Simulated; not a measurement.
# CH7N3Si: vertical energies of changing the electron count, by script

What does it cost to change the electron count of CH7N3Si? A script is to give vertical energies of changing the electron count; the system is CH7N3Si. SMILES: C=N[SiH](N)N.

All numbers are computed with an electronic-structure code, driven from Python. Level of theory: PBE0/def2-SVPD.

### 1 The system

Bond lengths: C1–N2 1.288 Å, N2–Si3 1.705 Å, Si3–N4 1.666 Å, Si3–N5 1.670 Å, C1–H6 1.107 Å, C1–H7 1.103 Å, Si3–H8 1.466 Å, N4–H9 1.015 Å, N4–H10 1.016 Å, N5–H11 1.016 Å, N5–H12 1.018 Å. Angles (14 of 16 angles, heavy atoms first): C1–N2–Si3 116.4°, N2–Si3–N4 104.3°, N2–Si3–N5 101.1°, N4–Si3–N5 98.6°, N2–C1–H6 125.4°, N2–C1–H7 119.0°, N2–Si3–H8 118.2°, N4–Si3–H8 116.7°, N5–Si3–H8 115.0°, Si3–N4–H9 106.0°, Si3–N4–H10 105.6°, Si3–N5–H11 107.1°, Si3–N5–H12 104.5°, H6–C1–H7 115.6°.

No structure file is read: the coordinates are typed or built in the script.

### 2 The script

Contents of run_ip.py:

```python
import dft


def energy(molecule, charge=0, unpaired=0):
    calc = molecule.calculation().basis(gaussian="def2-SVPD").functional("PBE0")
    if charge:
        calc = calc.charge(charge)
    if unpaired:
        calc = calc.spin("collinear", total=unpaired)
    return calc.run().report["free_energy_ev"]

GEOMETRY = """
C     1.88560   -0.20800   -0.90530
N     0.91800   -0.69600   -0.20980
Si   -0.57080    0.13000   -0.29930
N    -0.38910    1.41900    0.74060
N    -1.53150   -0.83640    0.66530
H     1.82450    0.69450   -1.54320
H     2.86820   -0.70820   -0.87930
H    -1.12130    0.42600   -1.62510
H     0.16150    1.07410    1.52030
H    -1.31210    1.58780    1.13120
H    -1.85090   -1.60950    0.08860
H    -0.88210   -1.27330    1.31570
"""

geometry = dft.Crystal.molecule()
for line in GEOMETRY.strip().splitlines():
    symbol, *xyz = line.split()
    geometry = geometry.atom(symbol, [float(v) for v in xyz])

parent = energy(geometry, 0, 0)
cation = energy(geometry, 1, 1)
print(f"E(N)   = {parent:.5f} eV")
print(f"E(N-1) = {cation:.5f} eV  (1 unpaired)")
print(f"vertical ionisation energy {cation - parent:.3f} eV")
anion = energy(geometry, -1, 1)
print(f"E(N+1) = {anion:.5f} eV  (1 unpaired)")
print(f"vertical electron affinity {parent - anion:.3f} eV" + ("" if anion < parent else " (unbound in this basis)"))
print(f"fundamental gap IP - EA = {cation + anion - 2 * parent:.3f} eV")
```

### 3 The input behind the calls

The engine receives this input (first run):

```yaml
crystal:
  periodic: [false, false, false]
  atoms:
    - { symbol: C, position_ang: [1.8856, -0.208, -0.9053] }
    - { symbol: "N", position_ang: [0.918, -0.696, -0.2098] }
    - { symbol: Si, position_ang: [-0.5708, 0.13, -0.2993] }
    - { symbol: "N", position_ang: [-0.3891, 1.419, 0.7406] }
    - { symbol: "N", position_ang: [-1.5315, -0.8364, 0.6653] }
    - { symbol: H, position_ang: [1.8245, 0.6945, -1.5432] }
    - { symbol: H, position_ang: [2.8682, -0.7082, -0.8793] }
    - { symbol: H, position_ang: [-1.1213, 0.426, -1.6251] }
    - { symbol: H, position_ang: [0.1615, 1.0741, 1.5203] }
    - { symbol: H, position_ang: [-1.3121, 1.5878, 1.1312] }
    - { symbol: H, position_ang: [-1.8509, -1.6095, 0.0886] }
    - { symbol: H, position_ang: [-0.8821, -1.2733, 1.3157] }
basis:
  gaussian:
    orbitals: def2-SVPD
hamiltonian:
  xc: pbe0
```

### 4 Running it

Launch:

```
python run_ip.py
```

The log of the run:

```text
E(N)   = -13482.95640 eV
E(N-1) = -13473.60894 eV  (1 unpaired)
vertical ionisation energy 9.347 eV
E(N+1) = -13482.24988 eV  (1 unpaired)
vertical electron affinity -0.707 eV (unbound in this basis)
fundamental gap IP - EA = 10.054 eV
```

Wall time 52 s (1 thread of Arm Neoverse V1, shared host); peak memory 0.52 GiB.

### 5 Inputs of later runs

The engine's inputs for the other runs:

Run 2, against run 1:

```diff
@@ -20,0 +21,4 @@
+magnetization:
+  spin_polarized: true
+  initial_magnetization: 1.0
+total_charge: 1.0
```

Run 3, against run 1:

```diff
@@ -20,0 +21,4 @@
+magnetization:
+  spin_polarized: true
+  initial_magnetization: 1.0
+total_charge: -1.0
```

Lines on the test bed's own set-up are left out of the output.

### 6 Run by run

The 3 runs, in the order started:

| run | system | unpaired or total moment | energy (eV) | <S²> | SCF cycles | CPU time (s) |
| --- | --- | --- | --- | --- | --- | --- |
| 1 | CH7N3Si | not set | -13482.9564 | 0.00 | 18 | 6.1 |
| 2 | CH7N3Si, charge +1 | 1 | -13473.6089 | 0.76 | 45 | 24 |
| 3 | CH7N3Si, charge -1 | 1 | -13482.2499 | 0.75 | 36 | 21 |

Totals carry meaning only in balanced differences at one level of theory.

### 7 Summary of results

```
                  quantity      value
vertical ionisation energy   9.347 eV
vertical electron affinity  -0.707 eV
             runs compared          3
```

What this shows: The ionisation energy is a difference of two total energies at the neutral geometry. The added electron isn't bound in this basis, so the negative affinity reflects the basis as much as the molecule. At this unrelaxed geometry removing an electron costs 9.35 eV and an added one is unbound in this basis (by 0.71 eV). What to keep in mind:
- The geometry is a force-field or estimated start, not a minimum of this method, and the basis set is short of its limit. All parts are taken at fixed geometry, without zero-point energy. At an unrelaxed start these energies can be a whole eV from those at the minimum, and a small affinity can change sign.
- A negative electron affinity means that the anion is unbound here; its size hangs on the basis and tends to about zero as the basis grows, and so does its part in any gap built on it.
